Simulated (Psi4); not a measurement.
# SrO (SMILES [O][Sr]) at B3LYP/def2-TZVP (core potential, sweep point 5)

What is the vertical ionisation energy of SrO at B3LYP/def2-TZVP (core potential, sweep point 5)? 

The results are computed with Psi4 1.11.

4 further runs of the same task are left out: 4 set aside as unsound or not needed.

**1. The molecule**

SrO: 2 atoms, total charge 0, spin state singlet. SMILES: `[O][Sr]`. Geometry: a GFN2-xTB relaxation, a rough one for these elements and not checked as a minimum.

Bond lengths: O1–Sr2 2.003 Å.

**2. The energy at B3LYP/def2-TZVP (core potential, sweep point 5)**

Contents of job.dat:

```
memory 1.6 GB

molecule geom {
  O      0.00000000     0.00000000     0.00000000
  Sr     0.00000000     0.00000000     3.78544268
  units au
  symmetry c1
}

set {
  basis                def2-TZVP
  reference            rks
  puream               true
  scf_type             pk
  dft_radial_points    75
  dft_spherical_points 302
}

e_tot, wfn = energy("b3lyp", return_wfn=True)
```

On the command line:

```
$ psi4 -i job.dat -o job.out -n 1
```

job.out:

```text
[...]
    !!!  WARNING: ECP capability is in beta. Please check occupations closely.  !!!
[...]
  Running in c1 symmetry.
[...]
  Nuclear repulsion =   21.133591699240839
[...]
  Multiplicity = 1
[...]
  Nalpha       = 9
  Nbeta        = 9
[...]
    Number of basis functions: 64
[...]
   @RKS iter   1:  -105.29580893445223    2.37774e-01   1.87778e-02 DIIS/ADIIS
[...]
   @RKS iter  11:  -105.94696493090589   -2.78236e-09   5.26812e-08 DIIS
[...]
    Orbital Energies [Eh]
    ---------------------
    Doubly Occupied:
       1A    -18.970066     2A     -1.537687     3A     -0.863198
       4A     -0.838007     5A     -0.838007     6A     -0.681304
       7A     -0.169085     8A     -0.169085     9A     -0.163760
[...]
  @RKS Final Energy:  -105.94696493090589
   => Energetics <=
    Nuclear Repulsion Energy =             21.1335916992408386
    One-Electron Energy =                -198.1405321544899607
    Two-Electron Energy =                  81.6234248183714755
    DFT Exchange-Correlation Energy =     -10.5634492940282456
    Empirical Dispersion Energy =           0.0000000000000000
    VV10 Nonlocal Energy =                  0.0000000000000000
    Total Energy =                       -105.9469649309058923
[...]
 Multipole Moments:
 ------------------------------------------------------------------------------------
     Multipole            Electronic (a.u.)      Nuclear  (a.u.)        Total (a.u.)
 ------------------------------------------------------------------------------------
 L = 1.  Multiply by 2.5417464519 to convert [e a0] to [Debye]
 Dipole X            :          0.0000000            0.0000000            0.0000000
 Dipole Y            :          0.0000000            0.0000000            0.0000000
 Dipole Z            :         23.3368082          -19.7940760            3.5427322
 Magnitude           :                                                    3.5427322
[...]
```

Wall time 3 s (1 thread of Intel Xeon Platinum 8488C (Sapphire Rapids), shared host); peak memory 0.3 GiB.

**3. The doublet cation**

Contents of input.inp:

```
memory 1.6 GB

molecule geom {
  1 2
  O      0.00000000     0.00000000     0.00000000
  Sr     0.00000000     0.00000000     3.78544268
  units au
  symmetry c1
}

set {
  reference uks
  puream true
  scf_type pk
  dft_radial_points 75
  dft_spherical_points 302
  maxiter 150
}

energy("b3lyp/def2-TZVP")
print_variables()
```

On the command line:

```
$ psi4 -n 1 input.inp input.out
```

input.out:

```text
[...]
    !!!  WARNING: ECP capability is in beta. Please check occupations closely.  !!!
[...]
  Running in c1 symmetry.
[...]
  Nuclear repulsion =   21.133591699240839
[...]
  Multiplicity = 2
[...]
  Nalpha       = 9
  Nbeta        = 8
[...]
    Number of basis functions: 64
[...]
   @UKS iter   1:  -105.53046711344487    3.11559e-03   9.86098e-03 ADIIS/DIIS
[...]
   @UKS iter   9:  -105.70816301016974   -6.25474e-08   7.47587e-07 DIIS
[...]
   @S^2 Observed:                7.545271375E-01
[...]
    Orbital Energies [Eh]
    ---------------------
    Alpha Occupied:
       1A    -19.310815     2A     -1.820898     3A     -1.176010
       4A     -1.111384     5A     -1.111384     6A     -1.013856
       7A     -0.545271     8A     -0.483352     9A     -0.483352
    Alpha Virtual:
      10A     -0.264275    11A     -0.202454    12A     -0.202454
      13A     -0.189103    14A     -0.189103    15A     -0.183106
      16A     -0.132884    17A     -0.132884    18A     -0.083378
      19A     -0.069203    20A     -0.039758    21A     -0.039758
      22A     -0.037037    23A     -0.037019    24A     -0.028576
      25A     -0.020905    26A     -0.020905    27A      0.040472
[...]
  @UKS Final Energy:  -105.70816301016974
   => Energetics <=
    Nuclear Repulsion Energy =             21.1335916992408386
    One-Electron Energy =                -192.8681359004729643
    Two-Electron Energy =                  76.3872065047934825
    DFT Exchange-Correlation Energy =     -10.3608253137310999
    Empirical Dispersion Energy =           0.0000000000000000
    VV10 Nonlocal Energy =                  0.0000000000000000
    Total Energy =                       -105.7081630101697414
[...]
 Multipole Moments:
 ------------------------------------------------------------------------------------
     Multipole            Electronic (a.u.)      Nuclear  (a.u.)        Total (a.u.)
 ------------------------------------------------------------------------------------
 L = 1.  Multiply by 2.5417464519 to convert [e a0] to [Debye]
 Dipole X            :          0.0000001            0.0000000            0.0000001
 Dipole Y            :          0.0000009            0.0000000            0.0000009
 Dipole Z            :         22.4204630          -19.7940760            2.6263869
 Magnitude           :                                                    2.6263869
[...]
```

It took 3.3 s on 1 thread of Intel Xeon Platinum 8488C (Sapphire Rapids), shared host; peak memory 0.3 GiB.

**4. What came out**

Level: B3LYP/def2-TZVP (core potential, sweep point 5).

| quantity | value |
| --- | --- |
| singlet SrO: total energy | -105.94696 Eh |
| singlet SrO: dipole moment | 9.00 D |
| singlet SrO: HOMO energy | -4.46 eV |
| singlet SrO: LUMO energy | -2.18 eV |
| singlet SrO: HOMO–LUMO gap | 2.28 eV |
| doublet cation: total energy | -105.70816 Eh |
| doublet cation: HOMO energy (highest over α and β) | -12.46 eV |
| doublet cation: LUMO energy (lowest over α and β) | -8.93 eV |
| doublet cation: ⟨S²⟩ | 0.755 |
| vertical ionisation energy (to the doublet cation) | 6.498 eV |

The vertical ionisation energy comes to 6.50 eV (627 kJ/mol). The negative HOMO energy of the first species, 4.46 eV, lies 2.04 eV below that difference.
